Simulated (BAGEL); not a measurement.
# C2H5FMg (SMILES C[CH2][Mg][F]): HF/STO-3G (density fitting with qzvpp-jkfit)

What is the vertical singlet–triplet gap of C2H5FMg at HF/STO-3G (density fitting with qzvpp-jkfit)? 

The results are computed with BAGEL 1.2.2.

## 1. Starting point

C2H5FMg: 9 atoms, total charge 0, spin state singlet. As SMILES, `C[CH2][Mg][F]`. Geometry: relaxed at PBE0-D4/def2-TZVP.

Bond lengths: C1–C2 1.530 Å, C2–Mg3 2.087 Å, Mg3–F4 1.761 Å, C1–H5 1.094 Å, C1–H6 1.096 Å, C1–H7 1.094 Å, C2–H8 1.097 Å, C2–H9 1.097 Å. Some angles: C1–C2–Mg3 116.6°, C2–Mg3–F4 179.8°, C1–C2–H8 109.8°, C1–C2–H9 109.8°, Mg3–C2–H8 107.5°, Mg3–C2–H9 107.5°, C2–C1–H5 112.1°, C2–C1–H6 112.2°, C2–C1–H7 112.1°, H8–C2–H9 105.0°.

## 2. A single-point energy at HF/STO-3G (density fitting with qzvpp-jkfit)

The input, input.json:

```json
{ "bagel" : [

{
  "title" : "molecule",
  "basis" : "sto-3g",
  "df_basis" : "qzvpp-jkfit",
  "angstrom" : "true",
  "geometry" : [
    { "atom" : "C", "xyz" : [      -0.415400,       1.101400,       0.035400 ] },
    { "atom" : "C", "xyz" : [      -0.064600,      -0.289600,       0.567000 ] },
    { "atom" : "Mg", "xyz" : [       0.850900,      -1.598900,      -0.776100 ] },
    { "atom" : "F", "xyz" : [       1.623900,      -2.707800,      -1.904400 ] },
    { "atom" : "H", "xyz" : [      -1.108000,       1.056700,      -0.810300 ] },
    { "atom" : "H", "xyz" : [      -0.891500,       1.728500,       0.798400 ] },
    { "atom" : "H", "xyz" : [       0.468500,       1.645300,      -0.310400 ] },
    { "atom" : "H", "xyz" : [       0.593700,      -0.199100,       1.439600 ] },
    { "atom" : "H", "xyz" : [      -0.969100,      -0.782700,       0.943500 ] }
  ]
},

{ "title" : "hf" },

{ "title" : "print", "file" : "orbitals.molden", "orbitals" : "true" }

]}
```

Launch:

```console
$ BAGEL_NUM_THREADS=1 BAGEL input.json > input.out
```

Log:

```text
* using 1 threads per process

  ===============================================================
  ===============================================================

  *** Geometry ***

  { "atom" : "C", "xyz" : [     -0.784992,      2.081344,      0.066896 ] },
  { "atom" : "C", "xyz" : [     -0.122076,     -0.547265,      1.071475 ] },
  { "atom" : "Mg", "xyz" : [      1.607968,     -3.021483,     -1.466616 ] },
  { "atom" : "F", "xyz" : [      3.068726,     -5.117000,     -3.598794 ] },
  { "atom" : "H", "xyz" : [     -2.093817,      1.996874,     -1.531245 ] },
  { "atom" : "H", "xyz" : [     -1.684691,      3.266392,      1.508757 ] },
  { "atom" : "H", "xyz" : [      0.885337,      3.109166,     -0.586571 ] },
  { "atom" : "H", "xyz" : [      1.121930,     -0.376244,      2.720450 ] },
  { "atom" : "H", "xyz" : [     -1.831334,     -1.479089,      1.782957 ] },

  Number of auxiliary basis functions:      429

  Since a DF basis is specified, we compute 2- and 3-index integrals:
    o Being stored without compression. Storage requirement is 0.003 GB

  Number of basis functions:       29
  Number of electrons      :       38

    * METHOD: MOLECULE                             0.11

  *** RHF ***

  === Nuclear Repulsion ===
   128.3719551719

      * DIIS with orbital gradients will be used.

  === RHF iteration (sto-3g) ===
      0       -372.80028285          0.01626888           0.01
      1       -372.89930943          0.00406007           0.01
      2       -372.90506397          0.00119682           0.01
      3       -372.90581603          0.00022128           0.01
      4       -372.90584274          0.00005064           0.01
      5       -372.90584416          0.00001159           0.01
      6       -372.90584423          0.00000301           0.01
      7       -372.90584424          0.00000052           0.01
      8       -372.90584424          0.00000012           0.01
      9       -372.90584424          0.00000002           0.01
     10       -372.90584424          0.00000001           0.01
    * SCF iteration converged.

    * Permanent dipole moment:
           (   -0.022421,     0.109500,    -0.056413) a.u.

    * METHOD: HF                                   0.19

    * METHOD: PRINT                                0.00

  ===============================================================
```

Wall time 0.44 s (1 thread of Arm Neoverse V2, shared host).

## 3. The triplet at the same level

The input, hf.json:

```json
{ "bagel": [

{
  "title": "molecule",
  "basis": "sto-3g",
  "df_basis": "qzvpp-jkfit",
  "angstrom": true,
  "geometry": [
    { "atom": "C", "xyz": [      -0.415400,       1.101400,       0.035400 ] },
    { "atom": "C", "xyz": [      -0.064600,      -0.289600,       0.567000 ] },
    { "atom": "Mg", "xyz": [       0.850900,      -1.598900,      -0.776100 ] },
    { "atom": "F", "xyz": [       1.623900,      -2.707800,      -1.904400 ] },
    { "atom": "H", "xyz": [      -1.108000,       1.056700,      -0.810300 ] },
    { "atom": "H", "xyz": [      -0.891500,       1.728500,       0.798400 ] },
    { "atom": "H", "xyz": [       0.468500,       1.645300,      -0.310400 ] },
    { "atom": "H", "xyz": [       0.593700,      -0.199100,       1.439600 ] },
    { "atom": "H", "xyz": [      -0.969100,      -0.782700,       0.943500 ] }
  ]
},

{
  "title": "uhf",
  "charge": 0,
  "nopen": 2
},

{
  "title": "print",
  "file": "orbitals.molden",
  "orbitals": true
}

]}
```

Launch:

```console
$ BAGEL_NUM_THREADS=1 BAGEL hf.json > hf.out
```

Log:

```text
* using 1 threads per process

  ===============================================================
  ===============================================================

  *** Geometry ***

  { "atom" : "C", "xyz" : [     -0.784992,      2.081344,      0.066896 ] },
  { "atom" : "C", "xyz" : [     -0.122076,     -0.547265,      1.071475 ] },
  { "atom" : "Mg", "xyz" : [      1.607968,     -3.021483,     -1.466616 ] },
  { "atom" : "F", "xyz" : [      3.068726,     -5.117000,     -3.598794 ] },
  { "atom" : "H", "xyz" : [     -2.093817,      1.996874,     -1.531245 ] },
  { "atom" : "H", "xyz" : [     -1.684691,      3.266392,      1.508757 ] },
  { "atom" : "H", "xyz" : [      0.885337,      3.109166,     -0.586571 ] },
  { "atom" : "H", "xyz" : [      1.121930,     -0.376244,      2.720450 ] },
  { "atom" : "H", "xyz" : [     -1.831334,     -1.479089,      1.782957 ] },

  Number of auxiliary basis functions:      429

  Since a DF basis is specified, we compute 2- and 3-index integrals:
    o Being stored without compression. Storage requirement is 0.003 GB

  Number of basis functions:       29
  Number of electrons      :       38

    * METHOD: MOLECULE                             0.11

  *** Open-shell HF ***

  === Nuclear Repulsion ===
   128.3719551719

      * DIIS with orbital gradients will be used.

  === UHF iteration (sto-3g) ===
      0       -372.51901435          0.02778275           0.02
      1       -372.61422859          0.00987333           0.02
      2       -372.62499324          0.00344290           0.02
      3       -372.62713290          0.00156668           0.02
      4       -372.62804512          0.00024576           0.02
      5       -372.62812099          0.00009324           0.02
      6       -372.62814099          0.00005575           0.02
      7       -372.62814752          0.00003893           0.02
      8       -372.62815021          0.00001791           0.02
      9       -372.62815020          0.00000900           0.02
     10       -372.62815069          0.00000474           0.02
     11       -372.62815079          0.00000092           0.02
     12       -372.62815079          0.00000033           0.02
     13       -372.62815079          0.00000015           0.02
     14       -372.62815079          0.00000007           0.02
     15       -372.62815079          0.00000004           0.02
     16       -372.62815079          0.00000002           0.02
     17       -372.62815079          0.00000001           0.02
    * SCF iteration converged.

    * S^2 (UHF) is 2.0165

    * Permanent dipole moment:
           (    0.865105,    -1.267941,    -1.232930) a.u.

    * METHOD: UHF                                  0.48

    * METHOD: PRINT                                0.00

  ===============================================================
```

It took 0.72 s on 1 thread of Arm Neoverse V2, shared host.

## 4. Results

Level: HF/STO-3G (density fitting with qzvpp-jkfit).

| quantity | value |
| --- | --- |
| singlet: total energy | -372.90584 Eh |
| singlet: dipole moment | 0.32 D |
| singlet: HOMO energy | -6.91 eV |
| singlet: LUMO energy | 10.79 eV |
| singlet: HOMO–LUMO gap | 17.70 eV |
| triplet: total energy | -372.62815 Eh |
| triplet: dipole moment | 5.00 D |
| triplet: ⟨S²⟩ | 2.017 |
| vertical energy of the triplet above the singlet | 7.556 eV |

At this shape the triplet lies 7.56 eV (729 kJ/mol) above the singlet. In a minimal basis such a difference can be off by several eV, whatever the method.
